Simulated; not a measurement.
# CaTa2: one candidate structure, part 3 of 3

Aim: relax CaTa2 from this start, cubic Laves (C15) type (Fd-3m, No. 227), and see where it ends.

DFT PBE, scalar-relativistic, plane waves, PAW.

## 4. The relaxation (candidate A)

The input, input.yaml:

```yaml
crystal:
  lattice:
    - [0.0, 4.1041127447, 4.1041127447]
    - [4.1041127447, 0.0, 4.1041127447]
    - [4.1041127447, 4.1041127447, 0.0]
  atoms:
    - { symbol: Ca, position: [0.5, 0.5, 0.5] }
    - { symbol: Ca, position: [0.75, 0.75, 0.75] }
    - { symbol: Ta, position: [0.125, 0.125, 0.125] }
    - { symbol: Ta, position: [0.625, 0.125, 0.125] }
    - { symbol: Ta, position: [0.125, 0.125, 0.625] }
    - { symbol: Ta, position: [0.125, 0.625, 0.125] }
basis:
  ecutwfc: 420
kpoints:
  mp_grid: { grid: [8, 8, 8] }
hamiltonian:
  xc: pbe
scf:
  occupations: { method: gaussian, width: 0.1 }
output:
  forces: true
  stress: true
  eigenvalues: true
relax:
  adjacent_minimum: "off"
  f_tol: 0.01
  max_steps: 80
  cell: { stress_tol: 0.05 }
```

Started as:

```bash
$ dft run input.yaml --threads 1 --pin off --max-ram 2560MiB --backend cpu --events-out ev --progress --plain --runs-dir out
```

The log of the run:

```text
Warning: RAYON_NUM_THREADS=1 ignored (pool sized by the plan → 1); use --threads N
Engine: dft, x86_64-unknown-linux-gnu
Pseudopotentials: kind: paw
Pseudopotential: Ca, paw, valence charge 10, recommended cutoff 420 eV (normal), Ca.paw
Pseudopotential: Ta, paw, valence charge 13, recommended cutoff 420 eV (normal), Ta.paw
Functional definition: PBE
  parameter kappa = 0.804
  parameter beta = 0.06672455060314922
  exchange = pbe_x(kappa = kappa, mu = beta*pi^2/3)
  correlation = pbe_c(beta = beta)
Crystal: 6 atoms, lattice volume = 138.257 Å³
Basis set: ecut = 420 eV, 2733 PW (Γ), exchange–correlation on 80×80×80 points (8 copies of the dense FFT grid, shifted against one another)
Bands: 44, of which v1, the nominal top of the filled ones, is band 36 counted from 1 (35 counted from 0)
Symmetry: 48 space group operations
Space group: Fd-3m (ITA 227), of the structure as read, at distance tolerance 5.2e-5 Å
k-points: 29 of 512
Non-local potential: Ca, projectors of the file, l = 0: 3, l = 1: 2, l = 2: 2
Non-local potential: Ta, projectors of the file, l = 0: 3, l = 1: 2, l = 2: 2, l = 3: 1
PAW form: soft (Blöchl's): semilocal exchange-correlation on the pseudo side does not see the compensation charge
PAW one-centre angular grid: Ca, 110 points (default); XC on 64 Gauss nodes
PAW one-centre angular grid: Ta, 590 points (default); XC on 64 Gauss nodes
Initial density: superposition of atomic densities (neutral atoms: chi_scale 0, normalization atom), corrected by the library's trained network
Initial wavefunctions: pseudopotential atomic-orbital guess
Functional: x = pbe(κ = 0.804, μ = 0.2195149727645171), c = pbe(β = 0.06672455060314922)
SCF iter   1: F=—  HF=-43359.408150 eV  |F-HF|=—  |Δ(HF+E_count)|=         —  Δρ=4.70e-3  dr2=9.97e-2  ethr=1.77e-3  ⟨swp⟩=6.6  Hψ=5609  notcnv=0
preconditioner: auto → Kerker (q_TF=auto, 2.447 Å⁻¹)  [metal: Δε(μ)=0.071 eV  Ē_g=3.080 eV  σ=0.100 eV  W_gap=0.38  n_scr=26 (ndim 8)  ℏωp=15.5 eV  f_vac=0.000  D(μ)=5.37/eV (n_scr^D=50)]
SCF iter   2: F=—  HF=-43359.393790 eV  |F-HF|=—  |Δ(HF+E_count)|=   1.44e-2  Δρ=2.66e-3  dr2=3.23e-2  ethr=1.38e-4  ⟨swp⟩=1.2  Hψ=1519  notcnv=0
SCF iter   3: F=—  HF=-43359.386383 eV  |F-HF|=—  |Δ(HF+E_count)|=   7.41e-3  Δρ=5.48e-4  dr2=9.98e-4  ethr=4.48e-5  ⟨swp⟩=2.0  Hψ=1531  notcnv=0
SCF iter   4: F=—  HF=-43359.386153 eV  |F-HF|=—  |Δ(HF+E_count)|=   2.30e-4  Δρ=1.69e-4  dr2=3.67e-5  ethr=1.39e-6  ⟨swp⟩=2.0  Hψ=1577  notcnv=0
SCF iter   5: F=—  HF=-43359.386153 eV  |F-HF|=—  |Δ(HF+E_count)|=   8.48e-8  Δρ=2.83e-5  dr2=1.23e-6  ethr=5.10e-8  ⟨swp⟩=2.2  Hψ=1490  notcnv=0  defer=18
SCF iter   6: F=-43359.386153 eV  HF=-43359.386153 eV  |F-HF|=1.16e-8  |Δ(HF+E_count)|=   3.80e-8  Δρ=4.61e-6  dr2=1.71e-8  ethr=1.39e-10  ⟨swp⟩=10.2  Hψ=6186  notcnv=0
SCF 1 converged in 6 iterations: F = -43359.386153 eV  dr2 = 1.71e-8
relax step   1: F+E_penalty+E_count = -43359.38615307 eV  Δ(F+E_penalty+E_count) = +0.000e0 eV  max|allowed force component| = 2.891e-19 eV/Å  Δτ_max = 0.0000 Å  P = -0.247 GPa  Ω = 138.257 Å³  (6 SCF iters, dr2 threshold 1.00e-7 eV, accepted)
Crystal: 6 atoms, lattice volume = 137.487 Å³
Initial density: handed on by an earlier stage of this run
Initial wavefunctions: those handed on with the density
iter 1 solved again at ethr=6.05e-8 eV; its pass at ethr=3.10e-3 eV (dr2=4.35e-5 eV) is discarded
SCF iter   1: F=—  HF=-43359.386170 eV  |F-HF|=—  |Δ(HF+E_count)|=         —  Δρ=1.28e-4  dr2=3.58e-5  ethr=6.05e-8  ⟨swp⟩=3.0  Hψ=6320  notcnv=0
preconditioner: auto → Kerker (q_TF=auto, 2.449 Å⁻¹)  [metal: Δε(μ)=0.050 eV  Ē_g=3.079 eV  σ=0.100 eV  W_gap=0.28  n_scr=26 (ndim 8)  ℏωp=15.5 eV  f_vac=0.000  D(μ)=6.01/eV (n_scr^D=58)]
SCF iter   2: F=—  HF=-43359.386174 eV  |F-HF|=—  |Δ(HF+E_count)|=   4.62e-6  Δρ=7.85e-5  dr2=1.34e-5  ethr=4.97e-8  ⟨swp⟩=1.0  Hψ=1276  notcnv=0
SCF iter   3: F=—  HF=-43359.386173 eV  |F-HF|=—  |Δ(HF+E_count)|=   1.26e-6  Δρ=1.37e-5  dr2=2.94e-7  ethr=1.86e-8  ⟨swp⟩=2.6  Hψ=1922  notcnv=0
iter 4 did not close the SCF: its close was put off for the readings that it lacked (scf_convergence_deferred on its scf_iter line)
SCF iter   4: F=-43359.386173 eV  HF=-43359.386173 eV  |F-HF|=1.59e-9  |Δ(HF+E_count)|=   3.70e-8  Δρ=2.73e-6  dr2=1.39e-8  ethr=4.08e-10  ⟨swp⟩=2.6  Hψ=2068  notcnv=0
iter 5 did not close the SCF: its close was put off for the readings that it lacked (scf_convergence_deferred on its scf_iter line)
SCF iter   5: F=-43359.386173 eV  HF=-43359.386173 eV  |F-HF|=1.82e-10  |Δ(HF+E_count)|=   1.42e-9  Δρ=8.90e-7  dr2=1.37e-9  ethr=1.94e-11  ⟨swp⟩=1.9  Hψ=1433  notcnv=0
SCF iter   6: F=-43359.386173 eV  HF=-43359.386173 eV  |F-HF|=7.28e-12  |Δ(HF+E_count)|=    0.00e0  Δρ=1.86e-7  dr2=6.68e-11  ethr=1.90e-12  ⟨swp⟩=1.2  Hψ=3014  notcnv=0
SCF 2 converged in 6 iterations: F = -43359.386173 eV  dr2 = 6.68e-11
relax step   2: F+E_penalty+E_count = -43359.38617299 eV  Δ(F+E_penalty+E_count) = -1.993e-5 eV  max|allowed force component| = 1.142e-17 eV/Å  Δτ_max = 0.0000 Å  P = +0.297 GPa  Ω = 137.487 Å³  energy of the carried Pulay correction = +1.349e-4 eV  (6 SCF iters, dr2 threshold 1.52e-7 eV, rejected (line search))
Crystal: 6 atoms, lattice volume = 137.907 Å³
iter 1 solved again at ethr=1.83e-8 eV; its pass at ethr=3.10e-3 eV (dr2=1.32e-5 eV) is discarded
SCF iter   1: F=—  HF=-43359.386481 eV  |F-HF|=—  |Δ(HF+E_count)|=         —  Δρ=6.90e-5  dr2=1.05e-5  ethr=1.83e-8  ⟨swp⟩=3.0  Hψ=6315  notcnv=0
preconditioner: auto → Kerker (q_TF=auto, 2.448 Å⁻¹)  [metal: Δε(μ)=0.050 eV  Ē_g=3.072 eV  σ=0.100 eV  W_gap=0.27  n_scr=26 (ndim 8)  ℏωp=15.5 eV  f_vac=0.000  D(μ)=6.04/eV (n_scr^D=58)]
SCF iter   2: F=—  HF=-43359.386487 eV  |F-HF|=—  |Δ(HF+E_count)|=   6.32e-6  Δρ=4.25e-5  dr2=3.98e-6  ethr=1.46e-8  ⟨swp⟩=1.0  Hψ=1276  notcnv=0
SCF iter   3: F=—  HF=-43359.386486 eV  |F-HF|=—  |Δ(HF+E_count)|=   9.40e-7  Δρ=7.35e-6  dr2=8.53e-8  ethr=5.52e-9  ⟨swp⟩=2.6  Hψ=1954  notcnv=0
SCF iter   4: F=—  HF=-43359.386486 eV  |F-HF|=—  |Δ(HF+E_count)|=   9.95e-9  Δρ=1.48e-6  dr2=4.20e-9  ethr=1.19e-10  ⟨swp⟩=2.7  Hψ=2115  notcnv=0
SCF iter   5: F=—  HF=-43359.386486 eV  |F-HF|=—  |Δ(HF+E_count)|=  4.07e-10  Δρ=4.86e-7  dr2=4.24e-10  ethr=5.84e-12  ⟨swp⟩=1.8  Hψ=1435  notcnv=0
SCF iter   6: F=-43359.386486 eV  HF=-43359.386486 eV  |F-HF|=1.46e-11  |Δ(HF+E_count)|=  1.46e-11  Δρ=1.03e-7  dr2=1.97e-11  ethr=1.00e-12  ⟨swp⟩=5.0  Hψ=4026  notcnv=0
SCF 3 converged in 6 iterations: F = -43359.386486 eV  dr2 = 1.97e-11
relax step   3: F+E_penalty+E_count = -43359.38648610 eV  Δ(F+E_penalty+E_count) = -3.330e-4 eV  max|allowed force component| = 8.529e-18 eV/Å  Δτ_max = 0.0000 Å  P = -0.001 GPa  Ω = 137.907 Å³  energy of the carried Pulay correction = +6.131e-5 eV  (6 SCF iters, accepted)
Initial wavefunctions: pseudopotential atomic-orbital guess (no wavefunctions were taken with the density)
iter 1 solved again at ethr=1.51e-7 eV; its pass at ethr=3.10e-3 eV (dr2=1.09e-4 eV) is discarded
SCF iter   1: F=—  HF=-43359.386429 eV  |F-HF|=—  |Δ(HF+E_count)|=         —  Δρ=3.10e-6  dr2=1.97e-9  ethr=1.51e-7  ⟨swp⟩=3.2  Hψ=8673  notcnv=0
eigensolver tolerance schedule: the retry pair's looser diagonalisation over-reported the residual by 55315.91 of it (diagonalisation noise at an unbounded share of the residual, at the tolerance the schedule requests for it); recorded, not acted on — ethr = c·dr2/N_el stays at c = 1.0e-1
preconditioner: auto → Kerker (q_TF=auto, 2.448 Å⁻¹)  [metal: Δε(μ)=0.051 eV  Ē_g=3.072 eV  σ=0.100 eV  W_gap=0.28  n_scr=26 (ndim 8)  ℏωp=15.5 eV  f_vac=0.000  D(μ)=6.03/eV (n_scr^D=58)]
SCF iter   2: F=—  HF=-43359.386434 eV  |F-HF|=—  |Δ(HF+E_count)|=   5.08e-6  Δρ=1.62e-6  dr2=5.59e-10  ethr=2.73e-12  ⟨swp⟩=3.4  Hψ=3479  notcnv=0
SCF iter   3: F=—  HF=-43359.386434 eV  |F-HF|=—  |Δ(HF+E_count)|=  3.86e-10  Δρ=5.76e-7  dr2=6.95e-11  ethr=1.00e-12  ⟨swp⟩=2.0  Hψ=1493  notcnv=0
iter 4 did not close the SCF: its close was put off for the readings that it lacked (scf_convergence_deferred on its scf_iter line)
SCF iter   4: F=-43359.386434 eV  HF=-43359.386434 eV  |F-HF|=2.18e-11  |Δ(HF+E_count)|=  8.73e-11  Δρ=3.87e-8  dr2=2.13e-12  ethr=1.00e-12  ⟨swp⟩=1.0  Hψ=1276  notcnv=0
iter 5 did not close the SCF: its close was put off for the readings that it lacked (scf_convergence_deferred on its scf_iter line)
SCF iter   5: F=-43359.386434 eV  HF=-43359.386434 eV  |F-HF|=1.46e-11  |Δ(HF+E_count)|=  7.28e-12  Δρ=1.06e-8  dr2=3.40e-13  ethr=1.00e-12  ⟨swp⟩=1.0  Hψ=1276  notcnv=0
iter 6 did not close the SCF: its close was put off for the readings that it lacked (scf_convergence_deferred on its scf_iter line)
SCF iter   6: F=-43359.386434 eV  HF=-43359.386434 eV  |F-HF|=7.28e-12  |Δ(HF+E_count)|=    0.00e0  Δρ=4.14e-9  dr2=4.53e-14  ethr=1.00e-12  ⟨swp⟩=1.0  Hψ=1276  notcnv=0
iter 7 did not close the SCF: its close was put off for the readings that it lacked (scf_convergence_deferred on its scf_iter line)
SCF iter   7: F=-43359.386434 eV  HF=-43359.386434 eV  |F-HF|=1.46e-11  |Δ(HF+E_count)|=  1.46e-11  Δρ=2.24e-9  dr2=1.36e-14  ethr=1.00e-12  ⟨swp⟩=1.0  Hψ=1276  notcnv=0
SCF iter   8: F=-43359.386434 eV  HF=-43359.386434 eV  |F-HF|=1.46e-11  |Δ(HF+E_count)|=  4.37e-11  Δρ=7.34e-10  dr2=1.72e-15  ethr=1.00e-12  ⟨swp⟩=1.8  Hψ=2795  notcnv=0
SCF 4 converged in 8 iterations: F = -43359.386434 eV  dr2 = 1.72e-15
relax step   4: F+E_penalty+E_count = -43359.38643408 eV  Δ(F+E_penalty+E_count) = +5.202e-5 eV  max|allowed force component| = 8.818e-18 eV/Å  Δτ_max = 0.0000 Å  P = -0.002 GPa  Ω = 137.907 Å³  stress off target by 1.53e-3 GPa  SCF on the basis re-selected at this cell (its energy is not comparable with the rows above)  (8 SCF iters)
basis re-selected at this cell: Δ(F+E_penalty+E_count) = +5.202e-5 eV, ΔP = -0.001 GPa vs the last step (what re-selecting the basis moved, of the pressure what is left beyond the Pulay correction that the steps carried, after the strain that the cell walked since its last selection, with what the two solves' SCF thresholds leave and, on support functions, any second-order correction that the steps lacked; it is no measure of the basis error at this ecutwfc). This SCF's stress stands 1.53e-3 GPa from its target on what of the cell is left free (relax.cell.stress_tol is 5.00e-2 GPa) and its largest allowed force component is 8.82e-18 eV/Å (relax.f_tol is 1.00e-2 eV/Å): within both
SCF converged after 8 iterations
Free energy (F): -43359.386434 eV
Harris-Foulkes:  -43359.386434 eV  (|F-HF|=1.46e-11)
Internal energy: -43359.356283 eV  (E = F + TS)
E sigma→0 (E₀):  -43359.371359 eV
Entropy (-TS):   -0.030151 eV (-5.025 meV/atom)
Fermi energy:    12.737428 eV
--- Per-component energies (eV) ---
  E_band       = -889.150531
  E_kinetic    = 2014.409232
  E_local      = -4419.580243  (includes V_loc(G=0)·N_el)
  E_nonlocal   = 188.769612
  E_hartree    = 1529.304684
  E_xc         = -1143.765193
  E_vxc        = -1152.649384  (∫ρ·V_xc dr)
  E_paw        = -35302.028920  (= ΣΔE_a)
  E_vpaw       = -578.709666  (= ΣTr[D̂ρ^β])
  E_aug_tail   = 0.000549  (compensation charges beyond the density's cutoff)
  E_ewald      = -6226.466004
  E_smearing   = -0.030151  (= −TS)
  E_closure    = 0.000000  (closes the sum)
  Σ components = -43359.386434   (vs F -43359.386434, Δ=0.00e0)
--- Forces (eV/Å), atoms counted from 1 ---
  atom   1  Ca    -0.00000000    -0.00000000    -0.00000000
  atom   2  Ca     0.00000000     0.00000000     0.00000000
  atom   3  Ta     0.00000000    -0.00000000    -0.00000000
  atom   4  Ta    -0.00000000     0.00000000     0.00000000
  atom   5  Ta    -0.00000000     0.00000000    -0.00000000
  atom   6  Ta    -0.00000000     0.00000000    -0.00000000
  max |Σ_I F_I| component: 1.45e-18 eV/Å
--- Stress (GPa, compression-positive) ---
       -0.001529       0.000000       0.000000
        0.000000      -0.001529       0.000000
        0.000000       0.000000      -0.001529
  P = ⅓ Tr σ = -0.0015 GPa (-0.015 kbar)
--- Band table (eV; the first three rows and the last of 29) ---
  k-point 0: bands = ["-54.5910", "-54.5065", "-54.5065", "-54.5065", "-27.4177", "-27.3832", "-21.7118", "-21.3532", "-21.3532", "-21.3532", "-21.2417", "-21.2417", "-20.8599", "-20.8599", "-20.8599", "-20.5955", "-20.5955", "-20.5955", "-8.5278", "-8.5278", "-8.5278", "-8.4135", "-8.4135", "-8.4135", "6.1569", "9.1994", "9.9627", "9.9627", "9.9627", "11.0763", "11.0763", "11.0763", "11.7970", "11.7970", "13.7402", "13.7402", "13.7402", "13.9586", "13.9586", "15.0483", "15.3590", "15.3590", "15.3590", "15.7699"]
  k-point 1: bands = ["-54.5886", "-54.5089", "-54.5065", "-54.5065", "-27.4168", "-27.3842", "-21.6864", "-21.3451", "-21.3420", "-21.3420", "-21.2356", "-21.2356", "-20.8737", "-20.8737", "-20.8599", "-20.6337", "-20.6006", "-20.6006", "-8.5289", "-8.5289", "-8.5260", "-8.4164", "-8.4121", "-8.4121", "6.3049", "9.3025", "9.9820", "10.0299", "10.0299", "10.9689", "11.1619", "11.1619", "11.8483", "11.8483", "13.4930", "13.6081", "13.6081", "13.8567", "13.8567", "14.7481", "15.3412", "15.4340", "15.4340", "15.7248"]
  k-point 2: bands = ["-54.5822", "-54.5154", "-54.5065", "-54.5065", "-27.4144", "-27.3868", "-21.6234", "-21.3184", "-21.3184", "-21.3137", "-21.2099", "-21.2099", "-20.9156", "-20.9156", "-20.8598", "-20.7397", "-20.6118", "-20.6118", "-8.5313", "-8.5313", "-8.5245", "-8.4205", "-8.4090", "-8.4090", "6.7182", "9.4889", "10.0962", "10.1983", "10.1983", "10.7076", "11.4071", "11.4071", "12.0026", "12.0026", "12.9657", "13.3007", "13.3007", "13.5845", "13.5845", "13.9727", "15.3407", "15.5137", "15.5137", "15.5928"]
  k-point 28: bands = ["-54.5489", "-54.5489", "-54.5065", "-54.5065", "-27.4009", "-27.4009", "-21.3318", "-21.3318", "-21.2419", "-21.2419", "-21.0857", "-21.0857", "-21.0725", "-21.0725", "-20.9300", "-20.9300", "-20.6845", "-20.6845", "-8.5503", "-8.5503", "-8.4707", "-8.4707", "-8.3929", "-8.3929", "8.8563", "8.8563", "10.2577", "10.2577", "11.3488", "11.3488", "11.6229", "11.6229", "11.8650", "11.8650", "12.3928", "12.3928", "12.8397", "12.8397", "13.3384", "13.3384", "13.9690", "13.9690", "14.6580", "14.6580"]
--- Relaxed structure (3 steps of the walk, 2 accepted, 1 SCFs on fresh bases) ---
  F+E_penalty+E_count = -43359.38643408 eV   max|allowed force component| = 8.818e-18 eV/Å   (the final SCF, on the basis selected at the relaxed cell)
  cell:  # Å, volume = 137.9067 Å³
    - [-1.4330733842518844e-35, 4.100641214255697, 4.100641214255697]
    - [4.100641214255697, -7.32459729728741e-35, 4.100641214255697]
    - [4.100641214255697, 4.100641214255697, -7.483827673315397e-35]
  atoms:
    - { symbol: Ca, position: [0.5, 0.5, 0.5] }
    - { symbol: Ca, position: [0.7500000000000001, 0.7500000000000001, 0.7500000000000001] }
    - { symbol: Ta, position: [0.125, 0.125, 0.125] }
    - { symbol: Ta, position: [0.6250000000000001, 0.125, 0.12499999999999994] }
    - { symbol: Ta, position: [0.125, 0.125, 0.6250000000000001] }
    - { symbol: Ta, position: [0.125, 0.6250000000000001, 0.12499999999999994] }
```

Run time: 19 s. Hardware: 1 thread of Intel Xeon 6975P-C (Granite Rapids), shared host; peak memory 0.49 GiB.

Relaxation path:

```
step  energy from step 1 (eV/cell)  largest force component (eV/Å)  pressure (GPa)  volume (Å³)
   1                        0.0000                          0.0000           -0.25       138.26
   2                        0.0000                          0.0000            0.30       137.49
   3                       -0.0003                          0.0000            0.00       137.91
   4                       -0.0003                          0.0000            0.00       137.91
```

Step 1 is the start. Step 4 repeats the geometry before it on a plane-wave basis chosen anew for that cell, so its energy need not be comparable with the rows above. Step 2 was tried and not accepted.

Lengths and angles in the start's conventional setting:

|  | before | after | change |
| --- | --- | --- | --- |
| a (Å) | 8.208 | 8.201 | -0.1 % |
| b (Å) | 8.208 | 8.201 | -0.1 % |
| c (Å) | 8.208 | 8.201 | -0.1 % |
| volume (Å³/atom) | 23.04 | 22.98 | -0.3 % |
| shortest distance (Å) | 2.902 | 2.900 | -0.1 % |
| space group (0.01 Å) | Fd-3m | Fd-3m | same |

The run keeps the 48 symmetry operations of the start, so it could not have lowered the symmetry.

## 5. Changed: scf.algorithm direct_min

The input, input.yaml:

```yaml
crystal:
  lattice:
    - [0.0, 4.1006412143, 4.1006412143]
    - [4.1006412143, 0.0, 4.1006412143]
    - [4.1006412143, 4.1006412143, 0.0]
  atoms:
    - { symbol: Ca, position: [0.5, 0.5, 0.5] }
    - { symbol: Ca, position: [0.75, 0.75, 0.75] }
    - { symbol: Ta, position: [0.125, 0.125, 0.125] }
    - { symbol: Ta, position: [0.625, 0.125, 0.125] }
    - { symbol: Ta, position: [0.125, 0.125, 0.625] }
    - { symbol: Ta, position: [0.125, 0.625, 0.125] }
basis:
  ecutwfc: 420
kpoints:
  mp_grid: { grid: [8, 8, 8] }
hamiltonian:
  xc: pbe
scf:
  occupations: { method: gaussian, width: 0.1 }
  algorithm: direct_min
output:
  forces: true
  eigenvalues: true
  stress: true
```

Started as:

```bash
$ dft run input.yaml --threads 1 --pin off --max-ram 2560MiB --backend cpu --events-out ev --progress --plain --runs-dir out
```

The log of the run, cut to the lines that bear on the results:

```text
Warning: RAYON_NUM_THREADS=1 ignored (pool sized by the plan → 1); use --threads N
[...]
[... 4 set-up lines as earlier in the session ...]
[...]
Crystal: 6 atoms, lattice volume = 137.907 Å³
[...]
  atom   3  Ta     0.00000000    -0.00000000    -0.00000000
  atom   4  Ta     0.00000000     0.00000000    -0.00000000
  atom   5  Ta     0.00000000    -0.00000000     0.00000000
  atom   6  Ta     0.00000000    -0.00000000     0.00000000
[...]
--- Stress (GPa, compression-positive) ---
       -0.001523       0.000000       0.000000
        0.000000      -0.001523       0.000000
       -0.000000      -0.000000      -0.001523
  P = ⅓ Tr σ = -0.0015 GPa (-0.015 kbar)
--- Band table (eV; the first three rows and the last of 29) ---
[...]
```

It took 21 s on 1 thread of Intel Xeon 6975P-C (Granite Rapids), shared host; peak memory 0.67 GiB.

| run | ending | energy change | pressure (GPa) | gap (eV) | force (eV/Å) | cycles | time |
| --- | --- | --- | --- | --- | --- | --- | --- |
| step 4 | converged | 0 | 0.0 | 0.00 | 0.00 | - | 19 s |
| variant | converged | 0.0 meV/atom | 0.0 | 0.00 | 0.00 | 7 | 21 s |

The changed solver doesn't alter the result here (within 0.5 meV/atom).

## 6. Results

What follows sums up all 3 parts.

Formation energies count from the elements, computed with the same settings in runs not shown here.

Rows marked E are candidates relaxed earlier by the same steps.

| candidate | start | space group at the end | atoms | volume (Å³/atom) | energy above the lowest (meV/atom) | gap on the mesh (eV) | formation energy (eV/atom) |
| --- | --- | --- | --- | --- | --- | --- | --- |
| A | cubic Laves (C15) type (Fd-3m, No. 227) | Fd-3m | 6 | 22.98 | 0.0 | 0.00 | +0.559 |
| E1 | 2H molybdenite type (P6_3/mmc, No. 194) | P6_3/mmc | 6 | 23.54 | 152.2 | 0.00 | +0.711 |

In words: A (Fd-3m) is lowest, 152 meV/atom under E1. Other structures, not tried here, may lie lower. The lowest formation energy here, +0.56 eV/atom, is positive, so the elements lie lower than the structures tried; another structure of the compound can lie lower. The runs treat Ta without spin-orbit coupling.
